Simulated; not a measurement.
# TiInC6N6: what a guessed cell relaxes into

Aim: relax a trial structure of TiInC6N6 and see where it ends.

Method: DFT PBE, scalar-relativistic, plane waves, PAW.

**1. The starting structure**

It takes space group Fm-3m (No. 225, cubic). The conventional cell has a = 10.402 Å, b = 10.402 Å, c = 10.402 Å, α = 90.00°, β = 90.00°, γ = 90.00°. Ti (site symmetry m-3m) is surrounded by 6 N at 2.03 Å. In (site symmetry m-3m) has 6 C at 2.00 Å in its first shell of neighbours. C (site symmetry 4mm) is surrounded by 1 N at 1.17 Å and 1 In at 2.00 Å. N (site symmetry 4mm) has 1 C at 1.17 Å and 1 Ti at 2.03 Å in its first shell of neighbours.

As a file:

```
Ti In C N
1.0
     0.00000    5.20100    5.20100
     5.20100    0.00000    5.20100
     5.20100    5.20100    0.00000
Ti In C N
1 1 6 6
Direct
  0.50000 0.50000 0.50000
  0.00000 0.00000 0.00000
  0.80763 0.19237 0.19237
  0.19237 0.80763 0.19237
  0.19237 0.19237 0.80763
  0.19237 0.80763 0.80763
  0.80763 0.19237 0.80763
  0.80763 0.80763 0.19237
  0.69515 0.30485 0.30485
  0.30485 0.69515 0.30485
  0.30485 0.30485 0.69515
  0.30485 0.69515 0.69515
  0.69515 0.30485 0.69515
  0.69515 0.69515 0.30485
```

A structure generator made this guess: cyanide-bridged rock-salt net of two metals, 0 guest cations a cell (Fm-3m, No. 225). Its size is a rough estimate.

**2. The guess as it stands, on a coarse mesh**

The input, input.yaml:

```yaml
crystal:
  lattice:
    - [0.0, 5.201, 5.201]
    - [5.201, 0.0, 5.201]
    - [5.201, 5.201, 0.0]
  atoms:
    - { symbol: Ti, position: [0.5, 0.5, 0.5], spin: 1.0 }
    - { symbol: In, position: [0.0, 0.0, 0.0] }
    - { symbol: C, position: [0.80763315, 0.19236685, 0.19236685] }
    - { symbol: C, position: [0.19236685, 0.80763315, 0.19236685] }
    - { symbol: C, position: [0.19236685, 0.19236685, 0.80763315] }
    - { symbol: C, position: [0.19236685, 0.80763315, 0.80763315] }
    - { symbol: C, position: [0.80763315, 0.19236685, 0.80763315] }
    - { symbol: C, position: [0.80763315, 0.80763315, 0.19236685] }
    - { symbol: "N", position: [0.69515478, 0.30484522, 0.30484522] }
    - { symbol: "N", position: [0.30484522, 0.69515478, 0.30484522] }
    - { symbol: "N", position: [0.30484522, 0.30484522, 0.69515478] }
    - { symbol: "N", position: [0.30484522, 0.69515478, 0.69515478] }
    - { symbol: "N", position: [0.69515478, 0.30484522, 0.69515478] }
    - { symbol: "N", position: [0.69515478, 0.69515478, 0.30484522] }
basis:
  ecutwfc: 420
kpoints:
  mp_grid: { grid: [4, 4, 4] }
hamiltonian:
  xc: pbe
scf:
  occupations: { method: gaussian, width: 0.1 }
  lower_state_search: "off"
output:
  forces: true
  stress: true
  eigenvalues: true
  populations: true
magnetization:
  spin_polarized: true
```

Run with:

```
dft run input.yaml --threads 1 --pin off --max-ram 2560MiB --backend cpu --events-out ev --progress --plain --runs-dir out
```

Log, shortened:

```text
Warning: RAYON_NUM_THREADS=1 ignored (pool sized by the plan → 1); use --threads N
[...]
Pseudopotentials: kind: paw
Pseudopotential: Ti, paw, valence charge 12, recommended cutoff 420 eV (normal), Ti.paw
Pseudopotential: In, paw, valence charge 13, recommended cutoff 420 eV (normal), In.paw
Pseudopotential: C, paw, valence charge 4, recommended cutoff 420 eV (normal), C.paw
Pseudopotential: N, paw, valence charge 5, recommended cutoff 420 eV (normal), N.paw
Functional definition: PBE
[...]
Crystal: 14 atoms, lattice volume = 281.378 Å³
Basis set: ecut = 420 eV, 5577 PW (Γ), exchange–correlation on 100×100×100 points (8 copies of the dense FFT grid, shifted against one another)
[...]
       15.081442      -0.000000      -0.000000
        0.000000      15.081442       0.000000
       -0.000000      -0.000000      15.081442
  P = ⅓ Tr σ = 15.0814 GPa (150.814 kbar)
--- Band table (eV; the first three rows and the last of 16) ---
[...]
--- Löwdin populations: 14 sites ---
  site symbol       q [e]    m [muB]
     0     Ti     10.7901     0.7574
     1     In     12.1791     0.0003
     2      C      4.0297     0.0597
     3      C      4.0297     0.0597
     4      C      4.0297     0.0597
     5      C      4.0297     0.0597
     6      C      4.0297     0.0597
     7      C      4.0297     0.0597
     8      N      5.1965    -0.0204
     9      N      5.1965    -0.0204
    10      N      5.1965    -0.0204
    11      N      5.1965    -0.0204
    12      N      5.1965    -0.0204
    13      N      5.1965    -0.0204
  spilling = 0.008522 (of n_electrons = 79.000000)
```

Run time: 22 s. Hardware: 1 thread of Intel Xeon Platinum 8488C (Sapphire Rapids), shared host; peak memory 0.75 GiB.

By site:

| atom | moment in the atom's sphere (μB) | Löwdin electrons |
| --- | --- | --- |
| Ti1 | 0.50 | 10.79 |
| In2 | 0.01 | 12.18 |
| C3 | 0.01 | 4.03 |
| C4 | 0.01 | 4.03 |
| C5 | 0.01 | 4.03 |
| C6 | 0.01 | 4.03 |
| C7 | 0.01 | 4.03 |
| C8 | 0.01 | 4.03 |
| N9 | -0.01 | 5.20 |
| N10 | -0.01 | 5.20 |
| N11 | -0.01 | 5.20 |
| N12 | -0.01 | 5.20 |
| N13 | -0.01 | 5.20 |
| N14 | -0.01 | 5.20 |

The Löwdin counts miss 0.67 of the 79 electrons, which the atomic orbitals do not span, so they are no charges.

The probe gives pressure 15.1 GPa, largest force 5.64 eV/Å, gap on this mesh none (metal). A cheap, loose relaxation comes first.

**3. Coarse relaxation**

input.yaml, as its differences from that of step 2:

```diff
@@ -36 +36,6 @@
   spin_polarized: true
+relax:
+  adjacent_minimum: "off"
+  f_tol: 0.04
+  max_steps: 70
+  cell: { stress_tol: 0.4 }
```

Run with:

```
dft run input.yaml --threads 1 --pin off --max-ram 2560MiB --backend cpu --events-out ev --progress --plain --runs-dir out
```

Log:

```text
Warning: RAYON_NUM_THREADS=1 ignored (pool sized by the plan → 1); use --threads N
Engine: dft, x86_64-unknown-linux-gnu
[... 6 set-up lines as earlier in the session ...]
  parameter kappa = 0.804
  parameter beta = 0.06672455060314922
  exchange = pbe_x(kappa = kappa, mu = beta*pi^2/3)
  correlation = pbe_c(beta = beta)
Crystal: 14 atoms, lattice volume = 281.378 Å³
Basis set: ecut = 420 eV, 5577 PW (Γ), exchange–correlation on 100×100×100 points (8 copies of the dense FFT grid, shifted against one another)
Bands: 54, of which v1, the nominal top of the filled ones, is band 40 counted from 1 (39 counted from 0)
Symmetry: 48 space group operations
Space group: Fm-3m (ITA 225), of the structure as read, at distance tolerance 6.6e-5 Å
Magnetic group: BNS 225.116 (UNI 1618), of the structure as read, at distance tolerance 6.6e-5 Å
k-points: 8 of 64
Non-local potential: Ti, projectors of the file, l = 0: 3, l = 1: 2, l = 2: 3, l = 3: 1
Non-local potential: In, projectors of the file, l = 0: 2, l = 1: 2, l = 2: 2, l = 3: 2
Non-local potential: C, projectors of the file, l = 0: 2, l = 1: 2, l = 2: 1
Non-local potential: N, projectors of the file, l = 0: 2, l = 1: 2, l = 2: 1
PAW form: soft (Blöchl's): semilocal exchange-correlation on the pseudo side does not see the compensation charge
PAW one-centre angular grid: Ti, 590 points (default); XC on 64 Gauss nodes
PAW one-centre angular grid: In, 590 points (default); XC on 64 Gauss nodes
PAW one-centre angular grid: C, 110 points (default); XC on 64 Gauss nodes
PAW one-centre angular grid: N, 110 points (default); XC on 64 Gauss nodes
Initial density: superposition of atomic densities (chi_scale 0.1, normalization cell, long waves kept (reshape's long-wave potential 0.09 eV rms))
Starting moments: Σ|m| = 1 μB on 1 of 14 sites
Initial wavefunctions: pseudopotential atomic-orbital guess
Functional: x = pbe(κ = 0.804, μ = 0.2195149727645171), c = pbe(β = 0.06672455060314922)
SCF iter   1: F=—  HF=-11907.330162 eV  |F-HF|=—  |Δ(HF+E_count)|=         —  Δρ=4.77e-2 (↑4.66e-2 ↓4.77e-2)  dr2=2.05e1  dr2_m=7.73e-2  M=1.000 μB ∫|m|=1.078 μB  β_m=0.30  ethr=3.10e-3  ⟨swp⟩=5.0  Hψ=3630  notcnv=0  defer=6
preconditioner: auto → none  [metal: Δε(μ)=0.091 eV  Ē_g=12.699 eV  σ=0.100 eV  W_gap=0.48  n_scr=58 (ndim 8)  ℏωp=18.7 eV  f_vac=0.274  D(μ)=7.51/eV (n_scr^D=58)  sad-step TF]
SCF iter   2: F=—  HF=-11903.800009 eV  |F-HF|=—  |Δ(HF+E_count)|=    3.53e0  Δρ=3.36e-2 (↑3.27e-2 ↓3.36e-2)  dr2=1.15e1  dr2_m=4.35e-2  M=1.000 μB ∫|m|=1.101 μB  β_m=0.30  ethr=3.10e-3  ⟨swp⟩=3.0  Hψ=1710  notcnv=0  defer=100
preconditioner: auto → Resta (q_TF=auto, 2.208 Å⁻¹)  ε∞=3.2  [insulator: Δε(μ)=0.099 eV  Ē_g=12.534 eV  σ=0.100 eV  W_gap=0.51  n_scr=58 (ndim 8)  ℏωp=18.7 eV  f_vac=0.269  D(μ)=7.07/eV (n_scr^D=58)  ε∞_Penn≈3.2]
spin=Collinear: Resta preconditioning applied to the charge; magnetization (m = ρ↑ − ρ↓) channel mixes plain (no charge-response kernel on spin).
SCF iter   3: F=—  HF=-11899.222440 eV  |F-HF|=—  |Δ(HF+E_count)|=    4.58e0  Δρ=8.42e-3 (↑8.42e-3 ↓7.69e-3)  dr2=1.07e0  dr2_m=4.12e-2  M=1.000 μB ∫|m|=1.110 μB  β_m=0.30  ethr=3.10e-3  ⟨swp⟩=3.1  Hψ=1712  notcnv=0  defer=94
SCF iter   4: F=—  HF=-11899.026813 eV  |F-HF|=—  |Δ(HF+E_count)|=   1.96e-1  Δρ=5.52e-3 (↑5.52e-3 ↓4.28e-3)  dr2=3.48e-1  dr2_m=2.63e-2  M=1.000 μB ∫|m|=1.116 μB  β_m=0.30  ethr=1.35e-3  ⟨swp⟩=2.4  Hψ=1154  notcnv=0  defer=103
SCF iter   5: F=—  HF=-11898.975038 eV  |F-HF|=—  |Δ(HF+E_count)|=   5.18e-2  Δρ=2.75e-3 (↑2.75e-3 ↓2.73e-3)  dr2=4.60e-2  dr2_m=1.28e-2  M=1.000 μB ∫|m|=1.128 μB  β_m=0.30  ethr=4.40e-4  ⟨swp⟩=2.0  Hψ=1282  notcnv=0  defer=103
SCF iter   6: F=—  HF=-11898.992446 eV  |F-HF|=—  |Δ(HF+E_count)|=   1.74e-2  Δρ=2.05e-3 (↑1.82e-3 ↓2.05e-3)  dr2=1.77e-2  dr2_m=6.83e-3  M=1.000 μB ∫|m|=1.141 μB  β_m=0.30  ethr=5.83e-5  ⟨swp⟩=1.1  Hψ=762  notcnv=0  defer=103
SCF iter   7: F=—  HF=-11899.009938 eV  |F-HF|=—  |Δ(HF+E_count)|=   1.75e-2  Δρ=1.38e-3 (↑1.38e-3 ↓1.28e-3)  dr2=1.74e-3  dr2_m=4.05e-3  M=1.000 μB ∫|m|=1.150 μB  β_m=0.30  ethr=2.24e-5  ⟨swp⟩=2.0  Hψ=1361  notcnv=0  defer=103
Mixer restart at iter 7: flushing history
spin-set hold released at iteration 7 (site moments contracting): the magnetisation degrees of freedom join the quasi-Newton model from the next iteration; the mixer history was flushed
SCF iter   8: F=—  HF=-11899.012430 eV  |F-HF|=—  |Δ(HF+E_count)|=   2.49e-3  Δρ=1.00e-3 (↑1.00e-3 ↓9.55e-4)  dr2=1.06e-3  dr2_m=2.21e-3  M=1.000 μB ∫|m|=1.159 μB  β_m=0.65  ethr=2.20e-6  ⟨swp⟩=1.5  Hψ=1065  notcnv=0  defer=103
SCF iter   9: F=—  HF=-11899.016733 eV  |F-HF|=—  |Δ(HF+E_count)|=   4.30e-3  Δρ=2.32e-4 (↑2.32e-4 ↓6.22e-5)  dr2=3.94e-4  dr2_m=2.62e-5  M=1.000 μB ∫|m|=1.189 μB  β_m=0.59  ethr=1.34e-6  ⟨swp⟩=2.0  Hψ=1415  notcnv=0  defer=103
SCF iter  10: F=—  HF=-11899.016719 eV  |F-HF|=—  |Δ(HF+E_count)|=   1.46e-5  Δρ=1.10e-4 (↑6.29e-5 ↓1.10e-4)  dr2=4.74e-5  dr2_m=1.50e-5  M=1.000 μB ∫|m|=1.193 μB  β_m=0.80  ethr=4.98e-7  ⟨swp⟩=2.2  Hψ=1067  notcnv=0  defer=103
SCF iter  11: F=—  HF=-11899.016404 eV  |F-HF|=—  |Δ(HF+E_count)|=   3.14e-4  Δρ=3.71e-5 (↑2.91e-5 ↓3.71e-5)  dr2=7.55e-6  dr2_m=1.85e-6  M=1.000 μB ∫|m|=1.200 μB  β_m=0.83  ethr=6.00e-8  ⟨swp⟩=2.0  Hψ=1330  notcnv=0  defer=103
SCF iter  12: F=—  HF=-11899.016382 eV  |F-HF|=—  |Δ(HF+E_count)|=   2.27e-5  Δρ=2.93e-5 (↑2.93e-5 ↓9.04e-6)  dr2=5.63e-6  dr2_m=3.21e-7  M=1.000 μB ∫|m|=1.203 μB  β_m=0.65  ethr=9.56e-9  ⟨swp⟩=2.0  Hψ=1395  notcnv=0  defer=103
SCF iter  13: F=—  HF=-11899.016379 eV  |F-HF|=—  |Δ(HF+E_count)|=   2.42e-6  Δρ=4.30e-6 (↑2.92e-6 ↓4.30e-6)  dr2=1.22e-7  dr2_m=1.16e-8  M=1.000 μB ∫|m|=1.203 μB  β_m=0.68  ethr=7.13e-9  ⟨swp⟩=2.0  Hψ=1388  notcnv=0  defer=103
iter 14 did not close the SCF: its close was put off for a magnetic moment that had not settled (scf_convergence_deferred on its scf_iter line)
SCF iter  14: F=-11899.016379 eV  HF=-11899.016379 eV  |F-HF|=7.08e-9  |Δ(HF+E_count)|=   6.56e-8  Δρ=1.08e-6 (↑1.08e-6 ↓1.07e-6)  dr2=1.61e-8  dr2_m=1.21e-9  M=1.000 μB ∫|m|=1.203 μB  β_m=0.79  ethr=1.27e-10  ⟨swp⟩=11.2  Hψ=4164  notcnv=0
SCF iter  15: F=-11899.016379 eV  HF=-11899.016379 eV  |F-HF|=1.49e-9  |Δ(HF+E_count)|=  9.11e-10  Δρ=2.41e-7 (↑2.41e-7 ↓2.17e-7)  dr2=9.08e-10  dr2_m=1.92e-11  M=1.000 μB ∫|m|=1.203 μB  ethr=2.04e-11  ⟨swp⟩=2.3  Hψ=2590  notcnv=0
SCF 1 converged in 15 iterations: F = -11899.016379 eV  dr2 = 9.08e-10
relax step   1: F+E_penalty+E_count = -11899.01637920 eV  Δ(F+E_penalty+E_count) = +0.000e0 eV  max|allowed force component| = 5.639e0 eV/Å  Δτ_max = 0.0000 Å  P = +15.081 GPa  Ω = 281.378 Å³  (15 SCF iters, dr2 threshold 1.00e-7 eV, accepted)
[... from here on, the SCF cycles and remarks between the steps are left out ...]
relax step   2: F+E_penalty+E_count = -11903.21116492 eV  Δ(F+E_penalty+E_count) = -4.195e0 eV  max|allowed force component| = 2.511e-1 eV/Å  Δτ_max = 0.1396 Å  P = +3.076 GPa  Ω = 324.571 Å³  energy of the carried Pulay correction = -8.088e-2 eV  (10 SCF iters, dr2 threshold 1.40e-6 eV, accepted)
relax step   3: F+E_penalty+E_count = -11903.34486402 eV  Δ(F+E_penalty+E_count) = -1.337e-1 eV  max|allowed force component| = 2.727e-1 eV/Å  Δτ_max = 0.0104 Å  P = +0.677 GPa  Ω = 336.476 Å³  energy of the carried Pulay correction = -1.012e-1 eV  (9 SCF iters, dr2 threshold 1.40e-6 eV, accepted)
relax step   4: F+E_penalty+E_count = -11903.35584315 eV  Δ(F+E_penalty+E_count) = -1.098e-2 eV  max|allowed force component| = 2.266e-2 eV/Å  Δτ_max = 0.0098 Å  P = +0.053 GPa  Ω = 341.095 Å³  energy of the carried Pulay correction = -1.089e-1 eV  (8 SCF iters, dr2 threshold 1.40e-6 eV, accepted)
relax step   5: F+E_penalty+E_count = -11903.62952259 eV  Δ(F+E_penalty+E_count) = -2.737e-1 eV  max|allowed force component| = 3.008e-2 eV/Å  Δτ_max = 0.0000 Å  P = +1.033 GPa  Ω = 341.095 Å³  stress off target by 1.03e0 GPa  SCF on the basis re-selected at this cell (its energy is not comparable with the rows above)  (8 SCF iters)
relax step   6: F+E_penalty+E_count = -11903.64251249 eV  Δ(F+E_penalty+E_count) = -1.299e-2 eV  max|allowed force component| = 2.274e-2 eV/Å  Δτ_max = 0.0061 Å  P = +0.196 GPa  Ω = 347.058 Å³  energy of the carried Pulay correction = -1.037e-2 eV  (9 SCF iters, dr2 threshold 1.40e-6 eV, accepted)
relax step   7: F+E_penalty+E_count = -11903.65350465 eV  Δ(F+E_penalty+E_count) = -1.099e-2 eV  max|allowed force component| = 2.343e-2 eV/Å  Δτ_max = 0.0000 Å  P = +0.202 GPa  Ω = 347.058 Å³  stress off target by 2.02e-1 GPa  SCF on the basis re-selected at this cell (its energy is not comparable with the rows above)  (6 SCF iters)
basis re-selected at this cell: Δ(F+E_penalty+E_count) = -1.099e-2 eV, ΔP = +0.006 GPa vs the last step (what re-selecting the basis moved, of the pressure what is left beyond the Pulay correction that the steps carried, after the strain that the cell walked since its last selection, with what the two solves' SCF thresholds leave and, on support functions, any second-order correction that the steps lacked; it is no measure of the basis error at this ecutwfc). This SCF's stress stands 2.02e-1 GPa from its target on what of the cell is left free (relax.cell.stress_tol is 4.00e-1 GPa) and its largest allowed force component is 2.34e-2 eV/Å (relax.f_tol is 4.00e-2 eV/Å): within both
SCF converged after 6 iterations
Magnetization: 1.0000 μB (40.0000 up, 39.0000 down)
Absolute magnetization: 1.2118 μB (∫|ρ↑−ρ↓|, with the PAW one-centre terms)
Spin contamination: 0.0039 ħ² per cell (⟨S²⟩ above its minimum at these occupations)
Per-site moments (μB) at R_I (Å): [(0.5811475111206458, 0.860668231086329), (-6.168740406617347e-6, 0.9585488975996006), (0.00989602040321675, 0.48159482670512727), (0.009896020403216778, 0.48159482670512727), (0.009896020403216726, 0.48159482670512727), (0.009896020403216818, 0.4815948267051284), (0.009896020403216806, 0.4815948267051284), (0.009896020403216797, 0.4815948267051284), (-0.008676862561895708, 0.48159482670512727), (-0.008676862561895713, 0.48159482670512727), (-0.008676862561895728, 0.48159482670512727), (-0.008676862561895751, 0.4815948267051284), (-0.008676862561895773, 0.4815948267051284), (-0.008676862561895779, 0.4815948267051284)]
Free energy (F): -11903.653505 eV
Harris-Foulkes:  -11903.653505 eV  (|F-HF|=1.02e-9)
Internal energy: -11903.604406 eV  (E = F + TS)
E sigma→0 (E₀):  -11903.628955 eV
Entropy (-TS):   -0.049098 eV (-3.507 meV/atom)
Fermi energy:    0.426924 eV
--- Per-component energies (eV) ---
  E_band       = -906.552631
  E_kinetic    = 1792.653115
  E_local      = -8569.440299  (includes V_loc(G=0)·N_el)
  E_nonlocal   = 830.213652
  E_hartree    = 3339.127780
  E_xc         = -937.994387
  E_vxc        = -1003.675563  (∫ρ·V_xc dr)
  E_paw        = -6565.740463  (= ΣΔE_a)
  E_vpaw       = -634.559289  (= ΣTr[D̂ρ^β])
  E_aug_tail   = 0.000743  (compensation charges beyond the density's cutoff)
  E_ewald      = -1792.424547
  E_smearing   = -0.049098  (= −TS)
  E_closure    = 0.000000  (closes the sum)
  Σ components = -11903.653505   (vs F -11903.653505, Δ=0.00e0)
--- Forces (eV/Å), atoms counted from 1 ---
  atom   1  Ti     0.00000000    -0.00000000     0.00000000
  atom   2  In    -0.00000000     0.00000000    -0.00000000
  atom   3  C      0.01110617     0.00000000    -0.00000000
  atom   4  C     -0.00000000     0.01110617    -0.00000000
  atom   5  C      0.00000000    -0.00000000     0.01110617
  atom   6  C     -0.01110617    -0.00000000     0.00000000
  atom   7  C      0.00000000    -0.01110617     0.00000000
  atom   8  C      0.00000000     0.00000000    -0.01110617
  atom   9  N     -0.02342962    -0.00000000     0.00000000
  atom  10  N      0.00000000    -0.02342962     0.00000000
  atom  11  N      0.00000000    -0.00000000    -0.02342962
  atom  12  N      0.02342962    -0.00000000    -0.00000000
  atom  13  N     -0.00000000     0.02342962    -0.00000000
  atom  14  N      0.00000000     0.00000000     0.02342962
  max |Σ_I F_I| component: 1.04e-17 eV/Å
--- Stress (GPa, compression-positive) ---
        0.202460      -0.000000      -0.000000
       -0.000000       0.202460      -0.000000
       -0.000000      -0.000000       0.202460
  P = ⅓ Tr σ = 0.2025 GPa (2.025 kbar)
--- Band table (eV; the first three rows and the last of 16) ---
  k-point 0 ↑: bands = ["-58.0110", "-34.2442", "-34.2442", "-34.2442", "-17.9957", "-17.8096", "-17.8096", "-17.8096", "-17.7985", "-17.7985", "-14.2377", "-14.2377", "-14.0183", "-14.0183", "-14.0183", "-8.9551", "-7.0644", "-7.0644", "-6.9847", "-6.9833", "-6.9833", "-6.9833", "-4.6886", "-4.6886", "-4.6886", "-4.3693", "-4.3693", "-4.3693", "-3.8861", "-3.8861", "-3.8861", "-3.7875", "-3.7875", "-3.7875", "-3.3972", "-3.3972", "-3.3972", "-2.7778", "-2.7778", "0.3045", "0.3045", "0.3045", "3.4361", "3.7406", "3.7406", "3.7406", "3.8218", "3.8218", "3.9416", "3.9416", "3.9416", "4.6260", "4.6260", "4.6260"]
[... 3 lines left out ...]
--- Relaxed structure (5 steps of the walk, 5 accepted, 2 SCFs on fresh bases) ---
  F+E_penalty+E_count = -11903.65350465 eV   max|allowed force component| = 2.343e-2 eV/Å   (the final SCF, on the basis selected at the relaxed cell)
  cell:  # Å, volume = 347.0576 Å³
    - [-2.8406699083392912e-33, 5.577725952463171, 5.577725952463171]
    - [5.577725952463171, -7.706750199754579e-33, 5.577725952463171]
    - [5.577725952463171, 5.577725952463171, -2.471255435954361e-33]
  atoms:
    - { symbol: Ti, position: [0.5, 0.5, 0.5] }
    - { symbol: In, position: [-1.7268704775730825e-18, -6.585112901113999e-19, 1.2340106991064402e-18] }
    - { symbol: C, position: [0.7916933421365415, 0.20830665786345864, 0.2083066578634586] }
    - { symbol: C, position: [0.20830665786345864, 0.7916933421365415, 0.2083066578634586] }
    - { symbol: C, position: [0.20830665786345864, 0.20830665786345864, 0.7916933421365415] }
    - { symbol: C, position: [0.2083066578634588, 0.7916933421365414, 0.7916933421365414] }
    - { symbol: C, position: [0.7916933421365414, 0.2083066578634588, 0.7916933421365414] }
    - { symbol: C, position: [0.7916933421365414, 0.7916933421365414, 0.2083066578634588] }
    - { symbol: N, position: [0.6870357612384809, 0.3129642387615188, 0.31296423876151874] }
    - { symbol: N, position: [0.3129642387615188, 0.6870357612384809, 0.31296423876151874] }
    - { symbol: N, position: [0.3129642387615188, 0.3129642387615188, 0.6870357612384809] }
    - { symbol: N, position: [0.3129642387615187, 0.687035761238481, 0.687035761238481] }
    - { symbol: N, position: [0.687035761238481, 0.3129642387615187, 0.687035761238481] }
    - { symbol: N, position: [0.687035761238481, 0.687035761238481, 0.3129642387615187] }
--- Löwdin populations: 14 sites ---
  site symbol       q [e]    m [muB]
     0     Ti     10.7491     0.8422
     1     In     12.3284    -0.0042
     2      C      3.9951     0.0474
     3      C      3.9951     0.0474
     4      C      3.9951     0.0474
     5      C      3.9951     0.0474
     6      C      3.9951     0.0474
     7      C      3.9951     0.0474
     8      N      5.2113    -0.0213
     9      N      5.2113    -0.0213
    10      N      5.2113    -0.0213
    11      N      5.2113    -0.0213
    12      N      5.2113    -0.0213
    13      N      5.2113    -0.0213
  spilling = 0.008659 (of n_electrons = 79.000000)
```

It took 2.3 min on 1 thread of Intel Xeon Platinum 8488C (Sapphire Rapids), shared host; peak memory 0.84 GiB.

The steps of the relaxation:

| step | energy from step 1 (eV/cell) | largest force component (eV/Å) | pressure (GPa) | volume (Å³) |
| --- | --- | --- | --- | --- |
| 1 | 0.0000 | 5.6395 | 15.08 | 281.38 |
| 2 | -4.1948 | 0.2511 | 3.08 | 324.57 |
| 3 | -4.3285 | 0.2727 | 0.68 | 336.48 |
| 4 | -4.3395 | 0.0227 | 0.05 | 341.10 |
| 5 | -4.6131 | 0.0301 | 1.03 | 341.10 |
| 6 | -4.6261 | 0.0227 | 0.20 | 347.06 |
| 7 | -4.6371 | 0.0234 | 0.20 | 347.06 |

Step 1 is the start. Steps 5, 7 each repeat the geometry before them on a plane-wave basis chosen anew, so the energy can jump there without any move.

|  | before | after | change |
| --- | --- | --- | --- |
| a (Å) | 7.355 | 7.888 | +7.2 % |
| b (Å) | 7.355 | 7.888 | +7.2 % |
| c (Å) | 7.355 | 7.888 | +7.2 % |
| volume (Å³/atom) | 20.10 | 24.79 | +23.3 % |
| shortest distance (Å) | 1.170 | 1.168 | -0.2 % |
| space group (0.01 Å) | Fm-3m | Fm-3m | same |

The run keeps the 48 symmetry operations of the start, so it could not have lowered the symmetry.

Site by site:

| atom | moment in the atom's sphere (μB) | Löwdin electrons |
| --- | --- | --- |
| Ti1 | 0.58 | 10.75 |
| In2 | 0.00 | 12.33 |
| C3 | 0.01 | 4.00 |
| C4 | 0.01 | 4.00 |
| C5 | 0.01 | 4.00 |
| C6 | 0.01 | 4.00 |
| C7 | 0.01 | 4.00 |
| C8 | 0.01 | 4.00 |
| N9 | -0.01 | 5.21 |
| N10 | -0.01 | 5.21 |
| N11 | -0.01 | 5.21 |
| N12 | -0.01 | 5.21 |
| N13 | -0.01 | 5.21 |
| N14 | -0.01 | 5.21 |

The Löwdin counts miss 0.68 of the 79 electrons, which the atomic orbitals do not span, so they are no charges.

(Part 1 of 2 ends here.)
